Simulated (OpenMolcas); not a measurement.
# C5H10O2 (methyl butyrate), step by step

Aim: the energy (HF/ANO-RCC-MB), then the energy (CASSCF(6,6)/ANO-RCC-VDZ), then a single-point energy (CASPT2(6,6)/ANO-RCC-VDZ) of C5H10O2 (methyl butyrate). 

The calculation is run with OpenMolcas 26.06.

**1. The system as given**

C5H10O2: 17 atoms, total charge 0, spin state singlet. SMILES: `CCCC(=O)OC`. The coordinates come from a GFN2-xTB relaxation. This is one conformer, not always the lowest.

Bond lengths: C1–C2 1.523 Å, C2–C3 1.533 Å, C3–C4 1.509 Å, C4–O5 1.202 Å, C4–O6 1.340 Å, O6–C7 1.421 Å, C1–H8 1.088 Å, C1–H9 1.087 Å, C1–H10 1.087 Å, C2–H11 1.092 Å, C2–H12 1.092 Å, C3–H13 1.090 Å, C3–H14 1.090 Å, C7–H15 1.087 Å, C7–H16 1.092 Å, C7–H17 1.092 Å. Some angles: C1–C2–C3 111.3°, C2–C3–C4 109.7°, C3–C4–O5 125.5°, C3–C4–O6 111.0°, O5–C4–O6 123.5°, C4–O6–C7 116.2°, C1–C2–H11 109.7°, C1–C2–H12 109.6°, C3–C2–H11 109.0°, C3–C2–H12 109.0°.

**2. The energy at HF/ANO-RCC-MB (DKH2) (run 1)**

Input file step1.inp:

```
* C5H10O2 Hartree-Fock
>>> EXPORT MOLCAS_PRINT=2

&GATEWAY
  Coord
  17
  angstrom
  C       -1.349220      -0.363360       2.369800
  C       -0.484420       0.223760       1.262330
  C        0.057020      -0.873710       0.338270
  C        0.926480      -0.256900      -0.729970
  O        2.125720      -0.181150      -0.696710
  O        0.182520       0.235040      -1.730000
  C        0.889570       0.884140      -2.778200
  H       -2.198250      -0.897410       1.949340
  H       -0.773340      -1.057840       2.976870
  H       -1.725060       0.426650       3.015380
  H       -1.071940       0.929250       0.671410
  H        0.355580       0.766370       1.701180
  H       -0.773760      -1.397710      -0.134840
  H        0.659610      -1.577790       0.912620
  H        0.141440       1.201460      -3.499710
  H        1.437900       1.744480      -2.389430
  H        1.600130       0.194730      -3.238320
  Basis=ANO-RCC-MB
  Group=NoSym

&SEWARD

&SCF
  PrOrbitals=0
```

On the command line:

```bash
$ export MOLCAS_MEM=1860
$ pymolcas step1.inp > step1.log
```

Standard output:

```text
--- Start Module: gateway ---
[...]
--- Stop Module: gateway /rc=_RC_ALL_IS_WELL_ ---
--- Start Module: seward ---
[...]
      Basis functions           45
--- Stop Module: seward /rc=_RC_ALL_IS_WELL_ ---
[...]
--- Start Module: scf ---
[...]
       Convergence after  12 Iterations
[...]
::    Total SCF energy                               -344.6714714415
[...]
      Total spin, S                                     0.0000000000
[...]
      Total electronic charge=   56.000000
      Total            charge=   -0.000000
[...]
      Dipole Moment (debye):
      Origin of the operator (angstrom)=    0.3432   -0.0337   -0.3065
                   X= -1.6269E+00               Y=  3.3425E-01               Z= -2.7208E-01           Total=  1.6831E+00
      Quadrupole Moment (debye*angstrom):
[...]
--- Stop Module: scf /rc=_RC_ALL_IS_WELL_ ---
[...]
```

Run time: 6.9 s. Hardware: 1 thread of Arm Neoverse V2, shared host; peak memory 0.41 GiB.

**3. A single-point energy at CASSCF(6,6)/ANO-RCC-VDZ (DKH2, RICD fitting) (run 2)**

Input file step2.inp:

```
* C5H10O2 CASSCF
>>> EXPORT MOLCAS_PRINT=2

&GATEWAY
 Coord
 17
 angstrom
 C       -1.349220      -0.363360       2.369800
 C       -0.484420       0.223760       1.262330
 C        0.057020      -0.873710       0.338270
 C        0.926480      -0.256900      -0.729970
 O        2.125720      -0.181150      -0.696710
 O        0.182520       0.235040      -1.730000
 C        0.889570       0.884140      -2.778200
 H       -2.198250      -0.897410       1.949340
 H       -0.773340      -1.057840       2.976870
 H       -1.725060       0.426650       3.015380
 H       -1.071940       0.929250       0.671410
 H        0.355580       0.766370       1.701180
 H       -0.773760      -1.397710      -0.134840
 H        0.659610      -1.577790       0.912620
 H        0.141440       1.201460      -3.499710
 H        1.437900       1.744480      -2.389430
 H        1.600130       0.194730      -3.238320
 Basis
 ANO-RCC-MB
 Group
 NoSym

&SEWARD

&RASSCF
 FileOrb
 $CurrDir/step1.ScfOrb
 Spin
 1
 Nactel
 6 0 0
 Inactive
 25
 Ras2
 6
 OrbListing
 Nothing
>>> COPY $Project.RunFile RUNFIL1
>>> COPY $Project.RasOrb INPORB

&GATEWAY
 Coord
 17
 angstrom
 C       -1.349220      -0.363360       2.369800
 C       -0.484420       0.223760       1.262330
 C        0.057020      -0.873710       0.338270
 C        0.926480      -0.256900      -0.729970
 O        2.125720      -0.181150      -0.696710
 O        0.182520       0.235040      -1.730000
 C        0.889570       0.884140      -2.778200
 H       -2.198250      -0.897410       1.949340
 H       -0.773340      -1.057840       2.976870
 H       -1.725060       0.426650       3.015380
 H       -1.071940       0.929250       0.671410
 H        0.355580       0.766370       1.701180
 H       -0.773760      -1.397710      -0.134840
 H        0.659610      -1.577790       0.912620
 H        0.141440       1.201460      -3.499710
 H        1.437900       1.744480      -2.389430
 H        1.600130       0.194730      -3.238320
 Basis
 ANO-RCC-VDZ
 Group
 NoSym
 RICD

&SEWARD
>>> COPY $Project.RunFile RUNFIL2

&EXPBAS

&RASSCF
 FileOrb
 $Project.ExpOrb
 Spin
 1
 Nactel
 6 0 0
 Inactive
 25
 Ras2
 6
 OrbListing
 Nothing
 OrbAppear
 Compact
```

On the command line:

```bash
$ export MOLCAS_MEM=1860
$ pymolcas step2.inp > step2.log
```

Standard output:

```text
--- Start Module: gateway ---
[...]
      Basis functions           45
[...]
      Number of active orbitals                  6
[...]
      Spin quantum number                      0.0
[...]
      Active orbitals                            6
[...]
      Number of CSFs                           175
[...]
      Number of root(s) required                 1
[...]
      Convergence after 25 iterations
[...]
      printout of CI-coefficients larger than  0.05 for root  1
      energy=    -344.752716
      conf/sym  111111     Coeff  Weight
             1  222000  -0.97154 0.94388
            18  2udud0  -0.06350 0.00403
            27  u2d0ud  -0.05719 0.00327
            29  202200   0.17643 0.03113
            53  uu2dd0   0.05658 0.00320
      Natural orbitals and occupation numbers for root  1
      sym 1:   1.979338   1.922479   1.984120   0.077695   0.021061   0.015307
      ************************************************************************************************************************
      *                                                    Final results                                                     *
[...]
::    RASSCF root number  1 Total energy:   -344.75271551
[...]
      Basis functions           83
[...]
--- Start Module: expbas ---
[...]
      Convergence after 15 iterations
[...]
      Natural orbitals and occupation numbers for root  1
      sym 1:   1.977035   1.940250   1.982787   0.060177   0.023054   0.016697
      ************************************************************************************************************************
      *                                                    Final results                                                     *
[...]
::    RASSCF root number  1 Total energy:   -345.09189423
[...]
      Total electronic charge=   56.000000
      Total            charge=   -0.000000
[...]
```

Wall time 13 s (1 thread of Arm Neoverse V2, shared host); peak memory 0.41 GiB.

**4. The energy at CASPT2(6,6)/ANO-RCC-VDZ (DKH2, RICD fitting, ipea shift 0.25 Eh, pt2 variant SS) (run 3)**

Input file step3.input:

```
&GATEWAY
 Coord
 17
 angstrom
 C       -1.349220      -0.363360       2.369800
 C       -0.484420       0.223760       1.262330
 C        0.057020      -0.873710       0.338270
 C        0.926480      -0.256900      -0.729970
 O        2.125720      -0.181150      -0.696710
 O        0.182520       0.235040      -1.730000
 C        0.889570       0.884140      -2.778200
 H       -2.198250      -0.897410       1.949340
 H       -0.773340      -1.057840       2.976870
 H       -1.725060       0.426650       3.015380
 H       -1.071940       0.929250       0.671410
 H        0.355580       0.766370       1.701180
 H       -0.773760      -1.397710      -0.134840
 H        0.659610      -1.577790       0.912620
 H        0.141440       1.201460      -3.499710
 H        1.437900       1.744480      -2.389430
 H        1.600130       0.194730      -3.238320
 Basis = ANO-RCC-VDZ
 Group = NoSym
 RICD

&SEWARD

&RASSCF
 FileOrb = $CurrDir/step2.RasOrb
 Spin = 1
 Nactel = 6 0 0
 Inactive = 25
 Ras2 = 6
 OrbListing = Nothing
 OrbAppear = Compact

&CASPT2
 Imaginary = 0.2
```

On the command line:

```bash
$ export MOLCAS_MEM=1860
$ pymolcas step3.input > step3.log
```

Standard output:

```text
--- Start Module: gateway ---
[...]
--- Stop Module: gateway /rc=_RC_ALL_IS_WELL_ ---
[...]
      Basis functions           83
[...]
      Number of active orbitals                  6
[...]
      Spin quantum number                      0.0
[...]
      Active orbitals                            6
[...]
      Number of CSFs                           175
[...]
      Number of root(s) required                 1
[...]
      Convergence after  4 iterations
[...]
      printout of CI-coefficients larger than  0.05 for root  1
      energy=    -345.091894
      conf/sym  111111     Coeff  Weight
             1  222000  -0.97513 0.95087
            16  220002   0.05173 0.00268
            29  202200   0.14973 0.02242
            36  ud2ud0   0.06558 0.00430
            43  022020   0.05033 0.00253
            53  uu2dd0   0.06829 0.00466
      Natural orbitals and occupation numbers for root  1
      sym 1:   1.977035   1.940249   1.982788   0.060178   0.023054   0.016696
      ************************************************************************************************************************
      *                                                    Final results                                                     *
[...]
::    RASSCF root number  1 Total energy:   -345.09189423
[...]
      Total electronic charge=   56.000000
      Total            charge=   -0.000000
[...]
      Dipole Moment (debye):
      Origin of the operator (angstrom)=    0.3432   -0.0337   -0.3065
                   X= -1.4261E+00               Y=  3.8459E-01               Z= -2.7155E-01           Total=  1.5018E+00
      Quadrupole Moment (debye*angstrom):
[...]
      E2 (Variational):          -0.5968268024
      Total energy:            -345.6887210370
[...]
      Reference weight:           0.82337
[...]
::    CASPT2 Root  1     Total energy:   -345.68872104
[...]
```

Run time: 5.1 s. Hardware: 1 thread of Arm Neoverse V2, shared host; peak memory 0.083 GiB.

**5. Summary of results**

| quantity | value |
| --- | --- |
| run 1, HF/ANO-RCC-MB: total energy | -344.67147 Eh |
| run 1, HF/ANO-RCC-MB: dipole moment | 1.68 D |
| run 1, HF/ANO-RCC-MB: HOMO energy | -13.03 eV |
| run 1, HF/ANO-RCC-MB: LUMO energy | 4.33 eV |
| run 1, HF/ANO-RCC-MB: HOMO–LUMO gap | 17.36 eV |
| run 2, CASSCF(6,6)/ANO-RCC-VDZ: total energy | -345.09189 Eh |
| run 2, CASSCF(6,6)/ANO-RCC-VDZ: dipole moment (CASSCF density) | 1.50 D |
| run 3, CASPT2(6,6)/ANO-RCC-VDZ: total energy | -345.68872 Eh |
| run 3, CASPT2(6,6)/ANO-RCC-VDZ: dipole moment (CASSCF density) | 1.50 D |

In words: Mulliken charges (run 1, HF/ANO-RCC-MB) run from -0.47 on C1 to +0.52 on C4; they depend strongly on the basis. Mulliken charges (run 2, CASSCF(6,6)/ANO-RCC-VDZ) run from -0.56 on O6 to +0.60 on C4. Mulliken charges (run 3, CASPT2(6,6)/ANO-RCC-VDZ) of the CASSCF density run from -0.56 on O6 to +0.60 on C4.
